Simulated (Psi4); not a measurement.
# BLYP/6-311+G(d,p) run of CH2AlNS (AlH2(NCS)), part 2 of 2

Psi4 1.11.

## (3) The doublet anion: energy and forces at UBLYP/6-311+G(d,p)

The input, ch2alns.xyz:

```xyz
6
CH2AlNS
Al     0.651170     1.127960    -0.004460
H      2.184710     1.108260     0.048360
H     -0.120470     2.453950    -0.032570
N     -0.249290    -0.418940    -0.021470
C     -0.848420    -1.463820    -0.005350
S     -1.617690    -2.807410     0.015490
```

The input, ch2alns.py:

```python
import psi4

psi4.set_memory(1600000000)
psi4.set_num_threads(1)
psi4.set_output_file('ch2alns.out', False)

with open('ch2alns.xyz') as f:
    atoms = ''.join(f.readlines()[2:])
molecule = psi4.geometry('-1 2\n' + atoms + 'symmetry c1')

psi4.set_options({
    'reference': 'uks',
    'puream': True,
    'e_convergence': 1e-09,
    'd_convergence': 1e-08,
    'scf_type': 'pk',
    'dft_radial_points': 99,
    'dft_spherical_points': 590,
    'maxiter': 200,
})

E, wfn = psi4.gradient('blyp/6-311+G**', molecule=molecule, return_wfn=True)
psi4.oeprop(wfn, 'MAYER_INDICES', 'QUADRUPOLE', 'WIBERG_LOWDIN_INDICES')
print('gradient / Eh bohr^-1')
print(E.np.round(6))
print(f'energy = {wfn.energy():.10f} Eh')
```

Command:

```console
$ python ch2alns.py
```

ch2alns.out:

```text
Psi4 1.11 release

gradient() will perform analytic gradient computation.

   => Loading Basis Set <=

    Name: 6-311+G**
    Role: ORBITAL
    Keyword: BASIS

         ---------------------------------------------------------
                                   SCF
                              UKS Reference
                        1 Threads,   1525 MiB Core
         ---------------------------------------------------------

  ==> Geometry <==

    Molecular point group: c1
    Full point group: C1

    Geometry (in Angstrom), charge = -1, multiplicity = 2:

       Center              X                  Y                   Z               Mass
    ------------   -----------------  -----------------  -----------------  -----------------
         AL           1.177116619609     2.038212905908    -0.004758684397    26.981538530000
         H            2.710656619609     2.018512905908     0.048061315603     1.007825032230
         H            0.405476619609     3.364202905908    -0.032868684397     1.007825032230
         N            0.276656619609     0.491312905908    -0.021768684397    14.003074004430
         C           -0.322473380391    -0.553567094092    -0.005648684397    12.000000000000
         S           -1.091743380391    -1.897157094092     0.015191315603    31.972071174400

  Running in c1 symmetry.

  Rotational constants: A =      4.67871  B =      0.05085  C =      0.05030 [cm^-1]
  Rotational constants: A = 140264.23597  B =   1524.32993  C =   1508.02008 [MHz]
  Nuclear repulsion =  154.142021415285029

  Charge       = -1
  Multiplicity = 2
  Electrons    = 45
  Nalpha       = 23
  Nbeta        = 22

  ==> Algorithm <==

  SCF Algorithm Type is PK.
  DIIS enabled.
  MOM disabled.
  Fractional occupation disabled.
  Guess Type is SAD.
  Energy threshold   = 1.00e-09
  Density threshold  = 1.00e-08
  Integral threshold = 1.00e-12

  ==> Primary Basis <==

  Basis Set: 6-311+G**
    Blend: 6-311+G**
    Number of shells: 56
    Number of basis functions: 116
    Number of Cartesian functions: 120
    Spherical Harmonics?: true
    Max angular momentum: 2

  ==> DFT Potential <==

   => LibXC <=

    Version 7.1.2

   => Composite Functional: BLYP <=

    BLYP GGA Exchange-Correlation Functional

    Deriv               =              1
    GGA                 =           TRUE
    Meta                =          FALSE

    Exchange Hybrid     =          FALSE
    MP2 Hybrid          =          FALSE

   => Exchange Functionals <=

    1.0000     XC_GGA_X_B88

   => Correlation Functionals <=

    1.0000     XC_GGA_C_LYP

   => LibXC Density Thresholds  <==

    XC_GGA_C_LYP:  1.00E-14
    XC_GGA_X_B88:  1.00E-15

   => Molecular Quadrature <=

    Radial Scheme          =       TREUTLER
    Pruning Scheme         =           NONE
    Nuclear Scheme         =       TREUTLER

    Blocking Scheme        =         OCTREE
    BS radius alpha        =              1
    Pruning alpha          =              1
    Radial Points          =             99
    Spherical Points       =            590
    Total Points           =         337644
    Total Blocks           =           2509
    Max Points             =            256
    Max Functions          =            105
    Weights Tolerance      =       1.00E-15

  ==> Integral Setup <==

  Using in-core PK algorithm.
   Calculation information:
      Number of atoms:                   6
      Number of AO shells:              56
      Number of primitives:            100
      Number of atomic orbitals:       120
      Number of basis functions:       116

      Integral cutoff                 1.00e-12
      Number of threads:                 1

  Performing in-core PK
  Using 46056582 doubles for integral storage.
  We computed 1021970 shell quartets total.
  Whereas there are 1274406 unique shell quartets.

  ==> DiskJK: Disk-Based J/K Matrices <==

    J tasked:                  Yes
    K tasked:                   No
    wK tasked:                  No
    Memory [MiB]:             1029
    Schwarz Cutoff:          1E-12

  Cached 12.5% of DFT collocation blocks in 0.094 [GiB].

  Minimum eigenvalue in the overlap matrix is 5.5361701847E-05.
  Reciprocal condition number of the overlap matrix is 7.4089345092E-06.
    Using symmetric orthogonalization.

  ==> Pre-Iterations <==

  SCF Guess: Superposition of Atomic Densities via on-the-fly atomic UHF (no occupation information).

   -------------------------
    Irrep   Nso     Nmo
   -------------------------
     A        116     116
   -------------------------
    Total     116     116
   -------------------------

  ==> Iterations <==

                        Total Energy        Delta E     RMS |[F,P]|

   @UKS iter SAD:  -734.21608310397255   -7.34216e+02   0.00000e+00
   @UKS iter   1:  -733.64183350442022    5.74250e-01   1.28392e-02 ADIIS/DIIS
   @UKS iter   2:  -721.11819081915633    1.25236e+01   2.54560e-02 ADIIS/DIIS
   @UKS iter   3:  -734.60717247762398   -1.34890e+01   3.44182e-03 ADIIS/DIIS
   @UKS iter   4:  -734.69614684475755   -8.89744e-02   2.65779e-03 ADIIS/DIIS
   @UKS iter   5:  -734.71154236272059   -1.53955e-02   2.54012e-03 ADIIS/DIIS
   @UKS iter   6:  -734.74848698770313   -3.69446e-02   5.90610e-04 ADIIS/DIIS
   @UKS iter   7:  -734.75115693551948   -2.66995e-03   2.59217e-04 ADIIS/DIIS
   @UKS iter   8:  -734.75171868335951   -5.61748e-04   3.63826e-05 DIIS
   @UKS iter   9:  -734.75173447130203   -1.57879e-05   4.07577e-06 DIIS
   @UKS iter  10:  -734.75173465716330   -1.85861e-07   2.67216e-06 DIIS
   @UKS iter  11:  -734.75173474269457   -8.55313e-08   8.64457e-07 DIIS
   @UKS iter  12:  -734.75173475031227   -7.61770e-09   1.59262e-07 DIIS
   @UKS iter  13:  -734.75173475063741   -3.25144e-10   7.25239e-08 DIIS
   @UKS iter  14:  -734.75173475069028   -5.28644e-11   2.18331e-08 DIIS
   @UKS iter  15:  -734.75173475069562   -5.34328e-12   4.32145e-09 DIIS
  Energy and wave function converged.
[... 8 lines left out ...]
   @Spin Contamination Metric:   2.515178142E-03
   @S^2 Expected:                7.500000000E-01
   @S^2 Observed:                7.525151781E-01
   @S   Expected:                5.000000000E-01
   @S   Observed:                5.000000000E-01
[... 40 lines left out ...]
    Final Occupation by Irrep:
[... 6 lines left out ...]
  @UKS Final Energy:  -734.75173475069562
[... 3 lines left out ...]
    Nuclear Repulsion Energy =            154.1420214152850292
    One-Electron Energy =               -1328.0087595005002186
    Two-Electron Energy =                 496.7407998102036117
    DFT Exchange-Correlation Energy =     -57.6257964756839840
    Empirical Dispersion Energy =           0.0000000000000000
    VV10 Nonlocal Energy =                  0.0000000000000000
    Total Energy =                       -734.7517347506956185
[... 23 lines left out ...]
 Dipole X            :         -2.7740068            1.7999854           -0.9740213
 Dipole Y            :         -4.7851948            3.1043624           -1.6808324
 Dipole Z            :         -0.0105926            0.0191200            0.0085274
[... 92 lines left out ...]
    Weights Tolerance      =       1.00E-15
[... 18 lines left out ...]
 ------------------------------------------------------------------------------------
     Multipole            Electronic (a.u.)      Nuclear  (a.u.)        Total (a.u.)
 ------------------------------------------------------------------------------------

 L = 1.  Multiply by 2.5417464519 to convert [e a0] to [Debye]
 Dipole X            :         -2.7740068            1.7999854           -0.9740213
 Dipole Y            :         -4.7851948            3.1043624           -1.6808324
 Dipole Z            :         -0.0105926            0.0191200            0.0085274
 Magnitude           :                                                    1.9426754

 L = 2.  Multiply by 1.3450342976 to convert [e a0^2] to [Debye ang]
 Quadrupole XX       :       -205.2390175          163.3943605          -41.8446570
 Quadrupole XY       :       -270.7476228          261.3564665           -9.3911563
 Quadrupole XZ       :          1.0390631           -0.9015430            0.1375201
[... 5 lines of this table left out ...]
 Traceless ZZ        :        215.4810923         -209.7967707            5.6843216

 ------------------------------------------------------------------------------------

  Mayer Bond Indices:

  Total Bond Index:
  Irrep: 1 Size: 6 x 6

                 1                   2                   3                   4                   5

    1     0.00000000000000     0.94680899141004     0.94781638115390     0.83824075703342    -0.12554332378957
    2     0.94680899141004     0.00000000000000     0.00897266368637    -0.04872525538265     0.00001800062725
    3     0.94781638115390     0.00897266368637     0.00000000000000    -0.05093308721008     0.00088828260969
    4     0.83824075703342    -0.04872525538265    -0.05093308721008     0.00000000000000     1.61838117229861
    5    -0.12554332378957     0.00001800062725     0.00088828260969     1.61838117229861     0.00000000000000
    6     0.17638713901905     0.00614188128043     0.00637128646164     0.18088713839042     0.90713163775545

                 6

    1     0.17638713901905
    2     0.00614188128043
    3     0.00637128646164
    4     0.18088713839042
    5     0.90713163775545
    6     0.00000000000000

  Alpha Contribution:
  Irrep: 1 Size: 6 x 6

                 1                   2                   3                   4                   5

    1     0.00000000000000     0.50272789131987     0.50343621476520     0.40061628498978    -0.10734036051119
    2     0.50272789131987     0.00000000000000     0.00537997151465    -0.04666020840686     0.00106862476323
    3     0.50343621476520     0.00537997151465     0.00000000000000    -0.04795732706247     0.00146511559883
    4     0.40061628498978    -0.04666020840686    -0.04795732706247     0.00000000000000     0.80853708465020
    5    -0.10734036051119     0.00106862476323     0.00146511559883     0.80853708465020     0.00000000000000
    6     0.15836843113301     0.00484154624646     0.00498911107659     0.07298420981825     0.37312598599607

                 6

    1     0.15836843113301
    2     0.00484154624646
    3     0.00498911107659
    4     0.07298420981825
    5     0.37312598599607
    6     0.00000000000000

  Beta Contribution:
  Irrep: 1 Size: 6 x 6

                 1                   2                   3                   4                   5

    1     0.00000000000000     0.44408110009017     0.44438016638870     0.43762447204364    -0.01820296327838
    2     0.44408110009017     0.00000000000000     0.00359269217172    -0.00206504697579    -0.00105062413598
    3     0.44438016638870     0.00359269217172     0.00000000000000    -0.00297576014761    -0.00057683298913
    4     0.43762447204364    -0.00206504697579    -0.00297576014761     0.00000000000000     0.80984408764840
    5    -0.01820296327838    -0.00105062413598    -0.00057683298913     0.80984408764840     0.00000000000000
    6     0.01801870788604     0.00130033503397     0.00138217538505     0.10790292857217     0.53400565175938

                 6

    1     0.01801870788604
    2     0.00130033503397
    3     0.00138217538505
    4     0.10790292857217
    5     0.53400565175938
    6     0.00000000000000

  Atomic Valences:

 #  #
 Irrep: 1
      1:    2.783709944826854
      2:    0.913216281621450
      3:    0.913115526701532
      4:    2.537850725129727
      5:    2.400875769501431
      6:    1.276919082906987

  Wiberg Bond Indices using Orthogonal Lowdin Orbitals:

  Total Bond Index:
  Irrep: 1 Size: 6 x 6

                 1                   2                   3                   4                   5

    1     0.00000000000000     0.91169281865224     0.91202744663144     1.09030796075544     0.25718688248693
    2     0.91169281865224     0.00000000000000     0.01689983817450     0.06372929075643     0.02034931536956
    3     0.91202744663144     0.01689983817450     0.00000000000000     0.06374789952529     0.02006172239448
    4     1.09030796075544     0.06372929075643     0.06374789952529     0.00000000000000     2.45600163824291
    5     0.25718688248693     0.02034931536956     0.02006172239448     2.45600163824291     0.00000000000000
    6     0.11956389328742     0.00557119930228     0.00550247614249     0.44538225821024     2.19370691574153

                 6

    1     0.11956389328742
    2     0.00557119930228
    3     0.00550247614249
    4     0.44538225821024
    5     2.19370691574153
    6     0.00000000000000

  Alpha Contribution:
  Irrep: 1 Size: 6 x 6

                 1                   2                   3                   4                   5

    1     0.00000000000000     0.45972080785312     0.45989647093165     0.58242640928732     0.18470677141760
    2     0.45972080785312     0.00000000000000     0.00895924642478     0.03241576821271     0.01065412030829
    3     0.45989647093165     0.00895924642478     0.00000000000000     0.03242703430184     0.01050823826384
    4     0.58242640928732     0.03241576821271     0.03242703430184     0.00000000000000     1.22225891665292
    5     0.18470677141760     0.01065412030829     0.01050823826384     1.22225891665292     0.00000000000000
    6     0.07879850829032     0.00299862865804     0.00296381255302     0.22155569402328     1.05841170670521

                 6

    1     0.07879850829032
    2     0.00299862865804
    3     0.00296381255302
    4     0.22155569402328
    5     1.05841170670521
    6     0.00000000000000

  Beta Contribution:
  Irrep: 1 Size: 6 x 6

                 1                   2                   3                   4                   5

    1     0.00000000000000     0.45197201079913     0.45213097569979     0.50788155146812     0.07248011106933
    2     0.45197201079913     0.00000000000000     0.00794059174972     0.03131352254372     0.00969519506127
    3     0.45213097569979     0.00794059174972     0.00000000000000     0.03132086522345     0.00955348413065
    4     0.50788155146812     0.03131352254372     0.03132086522345     0.00000000000000     1.23374272158999
    5     0.07248011106933     0.00969519506127     0.00955348413065     1.23374272158999     0.00000000000000
    6     0.04076538499710     0.00257257064424     0.00253866358947     0.22382656418696     1.13529520903632

                 6

    1     0.04076538499710
    2     0.00257257064424
    3     0.00253866358947
    4     0.22382656418696
    5     1.13529520903632
    6     0.00000000000000

  Atomic Valences:

 #  #
 Irrep: 1
      1:    3.290779001813474
      2:    1.018242462255017
      3:    1.018239382868210
      4:    4.119169047490313
      5:    4.947306474235408
      6:    2.769726742683964
```

On the terminal:

```text
gradient / Eh bohr^-1
[[-0.005208 -0.008891  0.000347]
 [-0.01799   0.003269 -0.000637]
 [ 0.011748 -0.01406   0.000408]
 [ 0.010303  0.017678 -0.000475]
 [-0.032976 -0.057484  0.001207]
 [ 0.034122  0.059486 -0.00085 ]]
energy = -734.7517347507 Eh
```

It took 47 s on 1 thread of Intel Xeon Platinum 8488C (Sapphire Rapids), shared host; peak memory 0.67 GiB.

## (4) What came out

The summary covers parts 1 to 2.

At BLYP/6-311+G**:

| quantity | value |
| --- | --- |
| singlet CH2AlNS: total energy | -734.73305 Eh |
| singlet CH2AlNS: dipole moment | 1.66 D |
| singlet CH2AlNS: HOMO energy | -6.19 eV |
| singlet CH2AlNS: LUMO energy | -2.64 eV |
| singlet CH2AlNS: HOMO–LUMO gap | 3.55 eV |
| doublet anion: total energy | -734.75173 Eh |
| doublet anion: HOMO energy (highest over α and β) | 1.55 eV |
| doublet anion: LUMO energy (lowest over α and β) | 2.24 eV |
| doublet anion: ⟨S²⟩ | 0.753 |
| doublet anion: largest force on an atom | 3.527 eV/Å |
| vertical electron affinity (to the doublet anion) | 0.508 eV |

**Reading.** At fixed nuclei the extra electron is bound by 0.51 eV (49.1 kJ/mol). The HOMO (doublet anion) lies at positive energy, 1.55 eV, as semi-local functionals often give for anions; only total energies tell whether the electron is bound.
